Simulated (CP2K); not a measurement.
# CH4OSSi (SMILES O[SiH2]C=S): GFN2-xTB

What is the vertical electron affinity of CH4OSSi at GFN2-xTB? 

The results are computed with CP2K 2026.2.

4 further runs of the same task are left out: 1 that didn't finish, 3 set aside as unsound or not needed.

## (1) Starting point

CH4OSSi has 8 atoms, charge 0, and is taken as a singlet. As SMILES, `O[SiH2]C=S`. The coordinates come from a GFN2-xTB relaxation. This is one conformer, not always the lowest.

Bond lengths: O1–Si2 1.615 Å, Si2–C3 1.900 Å, C3–S4 1.622 Å, O1–H5 0.959 Å, Si2–H6 1.459 Å, Si2–H7 1.458 Å, C3–H8 1.086 Å. Angles: O1–Si2–C3 107.4°, Si2–C3–S4 122.0°, O1–Si2–H6 109.7°, O1–Si2–H7 109.5°, C3–Si2–H6 107.5°, C3–Si2–H7 107.7°, Si2–O1–H5 119.8°, Si2–C3–H8 120.8°, S4–C3–H8 117.2°, H6–Si2–H7 114.8°.

## (2) Energy and gradient at GFN2-xTB

Contents of molecule.inp:

```
&force_eval
   method QS
   &dft
      charge 0
      multiplicity 1
      &qs
         method XTB
         eps_default 1.0E-10
         &xtb
            gfn_type TBLITE
            &tblite
               method GFN2
            &end tblite
            check_atomic_charges F
         &end xtb
      &end qs
      &poisson
         periodic NONE
         poisson_solver ANALYTIC
      &end poisson
      ! self-consistent field
      &scf
         scf_guess ATOMIC
         eps_scf 1.0E-07
         max_scf 150
         added_mos 4
         &diagonalization
            algorithm STANDARD
         &end diagonalization
         &mixing
            method DIRECT_P_MIXING
            alpha 0.4
         &end mixing
         &smear ON
            method FERMI_DIRAC
            electronic_temperature [K] 300
         &end smear
      &end scf
      &print
         &moments
            periodic F
            reference COM
            max_moment 1
         &end moments
         &mo ON
            energies T
            occupation_numbers T
            ndigits 6
            &each
               qs_scf 0
            &end each
            add_last NUMERIC
         &end mo
         &hirshfeld OFF
         &end hirshfeld
      &end print
   &end dft
   ! structure
   &subsys
      &cell
         abc [angstrom] 15.6 15.7 14.4
         periodic NONE
      &end cell
      &coord
         SCALED T
         O    0.42056795   0.58095287   0.48784132
         Si   0.52348141   0.57074713   0.49244965
         C    0.54892179   0.45335159   0.47587465
         S    0.47422372   0.38271783   0.46134132
         H    0.38526795   0.53163758   0.47899826
         H    0.55413205   0.59526688   0.58434271
         H    0.56248782   0.61728217   0.41565729
         H    0.61473205   0.43088153   0.47592396
      &end coord
   &end subsys
   &print
      &forces ON
      &end forces
   &end print
&end force_eval

&global
   project_name molecule
   run_type ENERGY_FORCE
   print_level MEDIUM
&end global
```

Launch:

```
$ OMP_NUM_THREADS=1 cp2k.psmp molecule.inp > molecule.out
```

The log of the run, shortened:

```text
CP2K| version string:                                       CP2K version 2026.2
[...]
 GLOBAL| Method name                                                        CP2K
[...]
 GLOBAL| Run type                                                   ENERGY_FORCE
[...]
                             - Atoms:                                          8
[...]
                             - Spherical basis functions:                     30
[...]
 Number of electrons:                                                         24
[...]
  *** SCF run converged in    22 steps ***
[...]
  Fermi energy:                                                -0.33777820087308
[...]
 TB_DIPOLE| Moment [Debye]          0.65385248       1.70271240       0.28215431
 TB_DIPOLE| Derivative [a.u.]       0.00000000       0.00000000       0.00000000
[...]
 ENERGY| Total FORCE_EVAL ( QS ) energy [hartree]            -13.222239877610624
 FORCES| Atomic forces [hartree/bohr]
 FORCES|   Atom     x               y               z               |f|
 FORCES|      1 -1.43411124E-04 -5.74488283E-05  1.22346704E-05   1.54973564E-04
 FORCES|      2  8.17415856E-05 -3.78220085E-05 -1.30102137E-05   9.10025099E-05
 FORCES|      3 -2.54882397E-05  1.13524613E-05  5.69335701E-05   6.34031556E-05
 FORCES|      4 -8.45363633E-06 -1.23527585E-06 -2.09949771E-05   2.26666922E-05
 FORCES|      5  7.43308237E-05  7.31236616E-05 -9.50812349E-06   1.04702176E-04
 FORCES|      6  5.42945746E-06 -1.53553495E-06  8.61569106E-06   1.02988838E-05
 FORCES|      7 -5.89197488E-06  6.43298487E-06 -2.28137901E-05   2.44247350E-05
 FORCES|      8  2.17431079E-05  7.13253987E-06 -1.14568271E-05   2.55909115E-05
 FORCES| Sum     2.67150803E-16 -2.25514052E-17  3.96851876E-17
 FORCES| Total atomic force                                       2.71022198E-16
[...]
```

It took 0.24 s on 1 thread of Arm Neoverse V2, shared host.

## (3) The doublet anion at the same level

Contents of calc.inp:

```
&GLOBAL
 PROJECT calc
 RUN_TYPE ENERGY_FORCE
 PRINT_LEVEL MEDIUM
&END

&FORCE_EVAL
 METHOD QUICKSTEP
 &DFT
  CHARGE -1
  MULTIPLICITY 2
  UKS T
  &QS
   METHOD XTB
   EPS_DEFAULT 1.0E-10
   &XTB
    GFN_TYPE TBLITE
    &TBLITE
     METHOD GFN2
    &END
    CHECK_ATOMIC_CHARGES F
   &END
  &END
  ! no periodic images
  &POISSON
   PERIODIC NONE
   POISSON_SOLVER ANALYTIC
  &END
  ! SCF settings
  &SCF
   SCF_GUESS ATOMIC
   EPS_SCF 1.0E-07
   MAX_SCF 150
   ADDED_MOS 2
   &DIAGONALIZATION
    ALGORITHM STANDARD
   &END
   &MIXING
    METHOD DIRECT_P_MIXING
    ALPHA 0.4
   &END
  &END
  &PRINT
   &MOMENTS
    PERIODIC F
    REFERENCE COM
    MAX_MOMENT 1
   &END
   &MO ON
    ENERGIES T
    OCCUPATION_NUMBERS T
    NDIGITS 6
    &EACH
     QS_SCF 0
    &END
    ADD_LAST NUMERIC
   &END
   &HIRSHFELD OFF
   &END
  &END
 &END
 ! structure
 &SUBSYS
  ! vacuum box
  &CELL
   ABC [angstrom] 15.6 15.7 14.4
   PERIODIC NONE
  &END
  &COORD
   SCALED T
   O    0.42056795   0.58095287   0.48784132
   Si   0.52348141   0.57074713   0.49244965
   C    0.54892179   0.45335159   0.47587465
   S    0.47422372   0.38271783   0.46134132
   H    0.38526795   0.53163758   0.47899826
   H    0.55413205   0.59526688   0.58434271
   H    0.56248782   0.61728217   0.41565729
   H    0.61473205   0.43088153   0.47592396
  &END
 &END
 &PRINT
  &FORCES ON
  &END
 &END
&END
```

Launch:

```
$ OMP_NUM_THREADS=1 cp2k.psmp -i calc.inp > calc.out 2>&1
```

The log of the run, shortened:

```text
CP2K| version string:                                       CP2K version 2026.2
[...]
 GLOBAL| Method name                                                        CP2K
[...]
 GLOBAL| Run type                                                   ENERGY_FORCE
[...]
                             - Atoms:                                          8
[...]
                             - Spherical basis functions:                     30
[...]
 Number of electrons:                                                         13
[...]
  *** SCF run converged in    22 steps ***
[...]
  Fermi energy:                                                -0.06932004208075
[...]
 TB_DIPOLE| Moment [Debye]         -0.43055813       3.74803460       0.50613798
 TB_DIPOLE| Derivative [a.u.]       0.00000000       0.00000000       0.00000000
[...]
 ENERGY| Total FORCE_EVAL ( QS ) energy [hartree]            -13.420080945570787
 FORCES| Atomic forces [hartree/bohr]
 FORCES|   Atom     x               y               z               |f|
 FORCES|      1 -1.78874313E-02  1.35143879E-02  9.57550293E-04   2.24391573E-02
 FORCES|      2  1.77416903E-02 -5.01415332E-02 -6.10243267E-03   5.35367221E-02
 FORCES|      3  3.31562378E-02  6.31363402E-02  1.02959980E-02   7.20523500E-02
 FORCES|      4 -4.62872035E-02 -4.34143532E-02 -8.21732859E-03   6.39909037E-02
 FORCES|      5  8.22647837E-03 -4.70946663E-03 -2.65782066E-04   9.48286151E-03
 FORCES|      6  1.54343923E-04  1.04839649E-02  4.86672872E-03   1.15595152E-02
 FORCES|      7  5.36238645E-04  1.13371151E-02 -1.72980260E-03   1.14808514E-02
 FORCES|      8  4.35964579E-03 -2.06455107E-04  1.95068919E-04   4.36888853E-03
 FORCES| Sum     1.63931368E-16 -1.90819582E-17 -6.93889390E-18
 FORCES| Total atomic force                                       1.65184028E-16
[...]
```

It took 0.26 s on 1 thread of Arm Neoverse V2, shared host.

## (4) Outcome

At GFN2-xTB:

```
                                                  quantity         value
                             singlet CH4OSSi: total energy  -13.22224 Eh
singlet CH4OSSi: dipole moment (from atomic charges alone)        1.85 D
                              singlet CH4OSSi: HOMO energy      -9.72 eV
                              singlet CH4OSSi: LUMO energy      -8.66 eV
                            singlet CH4OSSi: HOMO–LUMO gap       1.06 eV
                 singlet CH4OSSi: largest force on an atom    0.008 eV/Å
                               doublet anion: total energy  -13.42008 Eh
         doublet anion: HOMO energy (highest over α and β)      -2.12 eV
          doublet anion: LUMO energy (lowest over α and β)      -1.66 eV
                   doublet anion: largest force on an atom    3.705 eV/Å
         vertical electron affinity (to the doublet anion)      5.384 eV
```

**Reading.** At fixed nuclei the extra electron is bound by 5.38 eV (124 kcal/mol). A minimal valence basis can't be trusted even for the sign of an electron affinity. No empirical shift is applied, and without it xTB methods put this difference several eV too high. The dipole (singlet CH4OSSi) comes from point charges on the atoms alone, without atomic dipoles, so it is partial.
